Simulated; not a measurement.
**O+ (quartet): energies up the ladder**

Wanted for O+ (quartet): energies up the ladder. Charge +1. Spin multiplicity 4.

Computed with an electronic-structure code (the levels named in each step, unless a step's input says otherwise).

## 1. The starting structure

Coordinates:

```xyz
1

O     0.0000    0.0000    0.0000
```

## 2. Single point, PBE0/def2-TZVPP

Contents of input.yaml:

```yaml
crystal:
  periodic: [false, false, false]
  atoms:
    - { symbol: O, position_ang: [0.0, 0.0, 0.0] }
magnetization:
  spin_polarized: true
  initial_magnetization: 3
total_charge: 1
basis:
  gaussian: { orbitals: def2-TZVPP }
hamiltonian:
  xc: pbe0
```

Run with:

```
dft run input.yaml --threads 1 --pin off --max-ram 2560MiB --backend cpu --events-out ev --progress --plain --runs-dir out
```

Output:

```text
Warning: RAYON_NUM_THREADS=1 ignored (pool sized by the plan → 1); use --threads N
Engine: dft, aarch64-unknown-linux-gnu
Functional definition: PBE0
  parameter a = 0.25
  parameter kappa = 0.804
  parameter beta = 0.06672455060314922
  exchange = (1 - a)*pbe_x(kappa = kappa, mu = beta*pi^2/3) + a*exact_x
  correlation = pbe_c(beta = beta)
151 factors; their error is unknown
mean field evaluation 1: about -2026.9202 eV, gradient 1.5e1 eV
mean field evaluation 2: about -2027.4214 eV, gradient 6.3e0 eV
mean field evaluation 4: about -2027.5265 eV, gradient 2.1e-3 eV
mean field evaluation 8: about -2027.5368 eV, gradient 1.2e-4 eV
mean field -2027.53682615 eV, -74.5106040472 hartree, gradient 1.1e-5 eV, S^2 3.752235; 0 other end points of the search recorded, 0 dependent functions left out
reference -2027.53683746 eV, -74.5106044627 hartree; 5, 2 occupied and 26, 29 virtual orbitals, 151 factors
Total energy: -2027.53683746 eV, -74.5106044627 hartree
```

It took 0.34 s on 1 thread of Arm Neoverse N1, shared host; peak memory 0.063 GiB.

## 3. Single point, PBE/def2-TZVPP

input.yaml: that of step 2 with these lines changed.

```diff
@@ -11,2 +11,2 @@
 hamiltonian:
-  xc: pbe0
+  xc: pbe
```

Run with:

```
dft run input.yaml --threads 1 --pin off --max-ram 2560MiB --backend cpu --events-out ev --progress --plain --runs-dir out
```

Output:

```text
Warning: RAYON_NUM_THREADS=1 ignored (pool sized by the plan → 1); use --threads N
Engine: dft, aarch64-unknown-linux-gnu
Functional definition: PBE
  parameter kappa = 0.804
  parameter beta = 0.06672455060314922
  exchange = pbe_x(kappa = kappa, mu = beta*pi^2/3)
  correlation = pbe_c(beta = beta)
151 factors; their error is unknown
mean field evaluation 1: about -2025.8694 eV, gradient 2.1e1 eV
mean field evaluation 2: about -2026.6433 eV, gradient 1.2e1 eV
mean field evaluation 4: about -2027.0940 eV, gradient 1.3e-2 eV
mean field evaluation 8: about -2027.0940 eV, gradient 2.2e-5 eV
mean field -2027.09397781 eV, -74.4943296709 hartree, gradient 2.1e-5 eV, S^2 3.751765; 0 other end points of the search recorded, 0 dependent functions left out
reference -2027.09399342 eV, -74.4943302447 hartree; 5, 2 occupied and 26, 29 virtual orbitals, 151 factors
Total energy: -2027.09399342 eV, -74.4943302447 hartree
```

Run time: 0.33 s. Hardware: 1 thread of Arm Neoverse N1, shared host; peak memory 0.062 GiB.

## 4. Single point, r2SCAN/def2-TZVPP

input.yaml: that of step 3 with these lines changed.

```diff
@@ -11,2 +11,2 @@
 hamiltonian:
-  xc: pbe
+  xc: r2scan
```

Run with:

```
dft run input.yaml --threads 1 --pin off --max-ram 2560MiB --backend cpu --events-out ev --progress --plain --runs-dir out
```

Output:

```text
Warning: RAYON_NUM_THREADS=1 ignored (pool sized by the plan → 1); use --threads N
Engine: dft, aarch64-unknown-linux-gnu
Functional definition: r2SCAN
  parameter k0 = 0.174
  parameter k1 = 0.065
  parameter a1 = 4.9479
  exchange = r2scan_x(k0 = k0, k1 = k1, a1 = a1)
  correlation = r2scan_c
151 factors; their error is unknown
mean field evaluation 1: about -2027.9522 eV, gradient 1.8e1 eV
mean field evaluation 2: about -2028.5911 eV, gradient 8.2e0 eV
mean field evaluation 4: about -2028.7684 eV, gradient 9.5e-3 eV
mean field evaluation 8: about -2028.7673 eV, gradient 6.9e-4 eV
mean field -2028.76730771 eV, -74.5558234106 hartree, gradient 2.4e-5 eV, S^2 3.753296; 0 other end points of the search recorded, 0 dependent functions left out
reference -2028.76731133 eV, -74.5558235435 hartree; 5, 2 occupied and 26, 29 virtual orbitals, 151 factors
Total energy: -2028.76731133 eV, -74.5558235435 hartree
```

It took 0.95 s on 1 thread of Arm Neoverse N1, shared host; peak memory 0.073 GiB.

## 5. Single point, B3LYP/def2-TZVPP

input.yaml: that of step 4 with these lines changed.

```diff
@@ -11,2 +11,2 @@
 hamiltonian:
-  xc: r2scan
+  xc: { name: B3LYP }
```

Run with:

```
dft run input.yaml --threads 1 --pin off --max-ram 2560MiB --backend cpu --events-out ev --progress --plain --runs-dir out
```

Output:

```text
Warning: RAYON_NUM_THREADS=1 ignored (pool sized by the plan → 1); use --threads N
Engine: dft, aarch64-unknown-linux-gnu
Functional definition: B3LYP
  parameter a0 = 0.2
  parameter ax = 0.72
  parameter ac = 0.81
  exchange = (1 - a0 - ax)*slater_x + ax*b88_x + a0*exact_x
  correlation = (1 - ac)*vwn_rpa_c + ac*lyp_c
151 factors; their error is unknown
mean field evaluation 1: about -2028.5658 eV, gradient 1.7e1 eV
mean field evaluation 2: about -2029.1773 eV, gradient 8.1e0 eV
mean field evaluation 4: about -2029.3542 eV, gradient 4.4e-3 eV
mean field evaluation 8: about -2029.3622 eV, gradient 7.5e-5 eV
mean field -2029.36224451 eV, -74.5776869347 hartree, gradient 6.0e-6 eV, S^2 3.752413; 0 other end points of the search recorded, 0 dependent functions left out
reference -2029.36234795 eV, -74.5776907361 hartree; 5, 2 occupied and 26, 29 virtual orbitals, 151 factors
Total energy: -2029.36234795 eV, -74.5776907361 hartree
```

Wall time 0.34 s (1 thread of Arm Neoverse N1, shared host); peak memory 0.063 GiB.

## 6. Single point, wB97M-V/def2-TZVPP

input.yaml: that of step 5 with these lines changed.

```diff
@@ -11,2 +11,2 @@
 hamiltonian:
-  xc: { name: B3LYP }
+  xc: { name: wB97M-V }
```

Run with:

```
dft run input.yaml --threads 1 --pin off --max-ram 2560MiB --backend cpu --events-out ev --progress --plain --runs-dir out
```

Output, shortened:

```text
Warning: RAYON_NUM_THREADS=1 ignored (pool sized by the plan → 1); use --threads N
[...]
Functional definition: wB97M-V
[...]
  gx(w, u) = 1 - cx + cx01*u + cx10*w
  gss(w, u) = css00 + css04*u^4 + css10*w + css20*w^2 + css43*w^4*u^3
  gos(w, u) = cos00 + cos10*w + (cos20 + cos21*u)*w^2 + (cos60 + cos61*u)*w^6
[...]
      + integral(e_c_pw_mod_opposite_spin*gos(b97_w_opposite, b97_u_opposite)) + vv10(b, c)
151 factors; their error is unknown
27 factors; integrals over basis functions are off by at most 2.2e-4 eV
[...]
mean field -2029.18148475 eV, -74.5710441358 hartree, gradient 2.6e-5 eV, S^2 3.752647; 0 other end points of the search recorded, 0 dependent functions left out
reference -2029.18149655 eV, -74.5710445697 hartree; 5, 2 occupied and 26, 29 virtual orbitals, 151 factors
Total energy: -2029.18149655 eV, -74.5710445697 hartree
```

Wall time 0.87 s (1 thread of Arm Neoverse N1, shared host); peak memory 0.086 GiB.

## 7. Single point, B2PLYP/def2-TZVPP

input.yaml: that of step 6 with these lines changed.

```diff
@@ -11,2 +11,2 @@
 hamiltonian:
-  xc: { name: wB97M-V }
+  xc: { name: B2PLYP }
```

Run with:

```
dft run input.yaml --threads 1 --pin off --max-ram 2560MiB --backend cpu --events-out ev --progress --plain --runs-dir out
```

Output:

```text
Warning: RAYON_NUM_THREADS=1 ignored (pool sized by the plan → 1); use --threads N
Engine: dft, aarch64-unknown-linux-gnu
Functional definition: B2PLYP
  parameter a = 0.53
  parameter c = 0.27
  exchange = (1 - a)*b88_x + a*exact_x
  correlation = (1 - c)*lyp_c + c*(mp2_os + mp2_ss)
200 factors; integrals over basis functions are off by at most 1.2e-4 eV
mean field evaluation 1: about -2027.4451 eV, gradient 1.1e1 eV
mean field evaluation 2: about -2027.4490 eV, gradient 1.1e1 eV
mean field evaluation 4: about -2027.7165 eV, gradient 1.5e-1 eV
mean field evaluation 8: about -2027.7165 eV, gradient 4.9e-4 eV
mean field -2027.71653920 eV, -74.5172083798 hartree, gradient 1.7e-6 eV, S^2 3.753398; 0 other end points of the search recorded, 0 dependent functions left out
1 core orbitals not correlated: weight in the atoms' cores, before any rotation towards them, 1.000 or more for the frozen orbitals, at most 0.000 for the correlated occupied ones
reference -2027.71660283 eV, -74.5172107184 hartree; 4, 1 occupied and 26, 29 virtual orbitals, 200 factors
second order -3.00698429 eV of doubles, -0.00000000 eV of singles
Total energy: -2028.52848859 eV, -74.5470469698 hartree
```

Wall time 0.4 s (1 thread of Arm Neoverse N1, shared host); peak memory 0.066 GiB.

## 8. Single point, LDA/def2-TZVPP

input.yaml: that of step 7 with these lines changed.

```diff
@@ -11,2 +11,2 @@
 hamiltonian:
-  xc: { name: B2PLYP }
+  xc: lda
```

Run with:

```
dft run input.yaml --threads 1 --pin off --max-ram 2560MiB --backend cpu --events-out ev --progress --plain --runs-dir out
```

Output:

```text
Warning: RAYON_NUM_THREADS=1 ignored (pool sized by the plan → 1); use --threads N
Engine: dft, aarch64-unknown-linux-gnu
Functional definition: SPW92
  exchange = slater_x
  correlation = pw_c
151 factors; their error is unknown
mean field evaluation 1: about -2012.6587 eV, gradient 2.1e1 eV
mean field evaluation 2: about -2013.4326 eV, gradient 1.3e1 eV
mean field evaluation 4: about -2013.9080 eV, gradient 1.1e-2 eV
mean field evaluation 8: about -2013.9077 eV, gradient 7.8e-6 eV
mean field -2013.90770802 eV, -74.0097431942 hartree, gradient 7.8e-6 eV, S^2 3.752054; 0 other end points of the search recorded, 0 dependent functions left out
reference -2013.90772021 eV, -74.0097436421 hartree; 5, 2 occupied and 26, 29 virtual orbitals, 151 factors
Total energy: -2013.90772021 eV, -74.0097436421 hartree
```

Wall time 0.19 s (1 thread of Arm Neoverse N1, shared host); peak memory 0.06 GiB.

## 9. Single point, PBE0/def2-SVP

input.yaml: that of step 8 with these lines changed.

```diff
@@ -9,4 +9,4 @@
 basis:
-  gaussian: { orbitals: def2-TZVPP }
+  gaussian: { orbitals: def2-SVP }
 hamiltonian:
-  xc: lda
+  xc: pbe0
```

Run with:

```
dft run input.yaml --threads 1 --pin off --max-ram 2560MiB --backend cpu --events-out ev --progress --plain --runs-dir out
```

Output:

```text
Warning: RAYON_NUM_THREADS=1 ignored (pool sized by the plan → 1); use --threads N
Engine: dft, aarch64-unknown-linux-gnu
Functional definition: PBE0
  parameter a = 0.25
  parameter kappa = 0.804
  parameter beta = 0.06672455060314922
  exchange = (1 - a)*pbe_x(kappa = kappa, mu = beta*pi^2/3) + a*exact_x
  correlation = pbe_c(beta = beta)
70 factors; integrals over basis functions are off by at most 2.0e-4 eV
mean field evaluation 1: about -2024.5836 eV, gradient 1.0e1 eV
mean field evaluation 2: about -2024.9695 eV, gradient 4.1e0 eV
mean field evaluation 4: about -2025.0367 eV, gradient 2.9e-2 eV
mean field evaluation 8: about -2025.0354 eV, gradient 1.2e-4 eV
mean field -2025.03542435 eV, -74.4186792266 hartree, gradient 2.7e-6 eV, S^2 3.752219; 0 other end points of the search recorded, 0 dependent functions left out
reference -2025.03543041 eV, -74.4186794493 hartree; 5, 2 occupied and 9, 12 virtual orbitals, 70 factors
Total energy: -2025.03543041 eV, -74.4186794493 hartree
```

Wall time 0.24 s (1 thread of Arm Neoverse N1, shared host); peak memory 0.061 GiB.

## 10. Single point, PBE/def2-SVP

input.yaml: that of step 9 with these lines changed.

```diff
@@ -11,2 +11,2 @@
 hamiltonian:
-  xc: pbe0
+  xc: pbe
```

Run with:

```
dft run input.yaml --threads 1 --pin off --max-ram 2560MiB --backend cpu --events-out ev --progress --plain --runs-dir out
```

Output:

```text
Warning: RAYON_NUM_THREADS=1 ignored (pool sized by the plan → 1); use --threads N
Engine: dft, aarch64-unknown-linux-gnu
Functional definition: PBE
  parameter kappa = 0.804
  parameter beta = 0.06672455060314922
  exchange = pbe_x(kappa = kappa, mu = beta*pi^2/3)
  correlation = pbe_c(beta = beta)
123 factors; their error is unknown
mean field evaluation 1: about -2023.6764 eV, gradient 1.5e1 eV
mean field evaluation 2: about -2024.3268 eV, gradient 8.8e0 eV
mean field evaluation 4: about -2024.6412 eV, gradient 3.1e-2 eV
mean field evaluation 8: about -2024.6371 eV, gradient 1.0e-5 eV
mean field -2024.63707365 eV, -74.4040401082 hartree, gradient 1.0e-5 eV, S^2 3.751695; 0 other end points of the search recorded, 0 dependent functions left out
reference -2024.63708181 eV, -74.4040404082 hartree; 5, 2 occupied and 9, 12 virtual orbitals, 123 factors
Total energy: -2024.63708181 eV, -74.4040404082 hartree
```

Wall time 0.24 s (1 thread of Arm Neoverse N1, shared host); peak memory 0.061 GiB.

## 11. Single point, CCSD(T)/def2-TZVPP

input.yaml: that of step 10 with these lines changed.

```diff
@@ -9,4 +9,6 @@
 basis:
-  gaussian: { orbitals: def2-SVP }
-hamiltonian:
-  xc: pbe
+  gaussian: { orbitals: def2-TZVPP }
+correlation:
+  method: ccsd_t
+scf:
+  omitted_lower_state_checks: [cluster_reference]
```

Run with:

```
dft run input.yaml --threads 1 --pin off --max-ram 2560MiB --backend cpu --events-out ev --progress --plain --runs-dir out
```

Output, shortened:

```text
Warning: RAYON_NUM_THREADS=1 ignored (pool sized by the plan → 1); use --threads N
[...]
Functional definition: HF
[...]
200 factors; integrals over basis functions are off by at most 1.2e-4 eV
[...]
mean field -2023.81968399 eV, -74.3740015924 hartree, gradient 7.4e-7 eV, S^2 3.755497; 0 other end points of the search recorded, 0 dependent functions left out
1 core orbitals not correlated: weight in the atoms' cores, before any rotation towards them, 1.000 or more for the frozen orbitals, at most 0.000 for the correlated occupied ones
reference -2023.81968399 eV, -74.3740015924 hartree; 4, 1 occupied and 26, 29 virtual orbitals, 200 factors
second order -2.61387986 eV of doubles, -0.00000000 eV of singles
cycle   1  -2.94353589 eV  change   -3.3e-1 eV  update   2.4e-2
[...]
cycle   7  -3.02979707 eV  change    4.3e-6 eV  update   8.8e-7
perturbative correction -0.04217714 eV, -0.0015499812 hartree
Total energy: -2026.89165820 eV, -74.4868945622 hartree
Checks for a lower state left out: cluster_reference
```

Run time: 0.48 s. Hardware: 1 thread of Arm Neoverse N1, shared host; peak memory 0.075 GiB.

## 12. Single point, CCSD(T)/def2-QZVPP

input.yaml: that of step 11 with these lines changed.

```diff
@@ -9,3 +9,3 @@
 basis:
-  gaussian: { orbitals: def2-TZVPP }
+  gaussian: { orbitals: def2-QZVPP.json }
 correlation:
```

Run with:

```
dft run input.yaml --threads 1 --pin off --max-ram 2560MiB --backend cpu --events-out ev --progress --plain --runs-dir out
```

Output, shortened:

```text
Warning: RAYON_NUM_THREADS=1 ignored (pool sized by the plan → 1); use --threads N
[...]
Functional definition: HF
[...]
362 factors; integrals over basis functions are off by at most 1.2e-4 eV
[...]
mean field -2023.89668931 eV, -74.3768314856 hartree, gradient 5.2e-7 eV, S^2 3.755558; 0 other end points of the search recorded, 0 dependent functions left out
1 core orbitals not correlated: weight in the atoms' cores, before any rotation towards them, 1.000 or more for the frozen orbitals, at most 0.000 for the correlated occupied ones
reference -2023.89668931 eV, -74.3768314856 hartree; 4, 1 occupied and 52, 55 virtual orbitals, 362 factors
second order -2.88299590 eV of doubles, -0.00000000 eV of singles
cycle   1  -3.17920288 eV  change   -3.0e-1 eV  update   2.3e-2
[...]
cycle   7  -3.26096428 eV  change    6.7e-7 eV  update   1.4e-6
perturbative correction -0.05249776 eV, -0.0019292572 hartree
Total energy: -2027.21015135 eV, -74.4985989695 hartree
Checks for a lower state left out: cluster_reference
```

Run time: 1.3 s. Hardware: 1 thread of Arm Neoverse N1, shared host; peak memory 0.14 GiB.

## 13. Extrapolation to the basis-set limit

CCSD(T)/CBS estimate, frozen core: CCSD(T) correlation extrapolated, from def2-TZVPP and def2-QZVPP: mean field -2023.9073 eV, total -2027.3996 eV. The exponents are 7.88 (mean field) and 2.97 (correlation).

## 14. Total energies

```
             level  energy (eV)  CPU time
   PBE0/def2-TZVPP   -2027.5368    0.32 s
    PBE/def2-TZVPP   -2027.0940    0.31 s
 r2SCAN/def2-TZVPP   -2028.7673    0.93 s
  B3LYP/def2-TZVPP   -2029.3623    0.33 s
wB97M-V/def2-TZVPP   -2029.1815    0.86 s
 B2PLYP/def2-TZVPP   -2028.5285    0.39 s
    LDA/def2-TZVPP   -2013.9077    0.18 s
     PBE0/def2-SVP   -2025.0354    0.22 s
      PBE/def2-SVP   -2024.6371    0.22 s
CCSD(T)/def2-TZVPP   -2026.8917    0.46 s
CCSD(T)/def2-QZVPP   -2027.2102     1.3 s
       CCSD(T)/CBS   -2027.3996         -
```

## 15. What came out

| quantity | value |
| --- | --- |
| energy at CCSD(T)/CBS | -2027.400 eV |

What this shows: These totals serve in differences with atoms or fragments at the same level; alone they don't rank the methods.
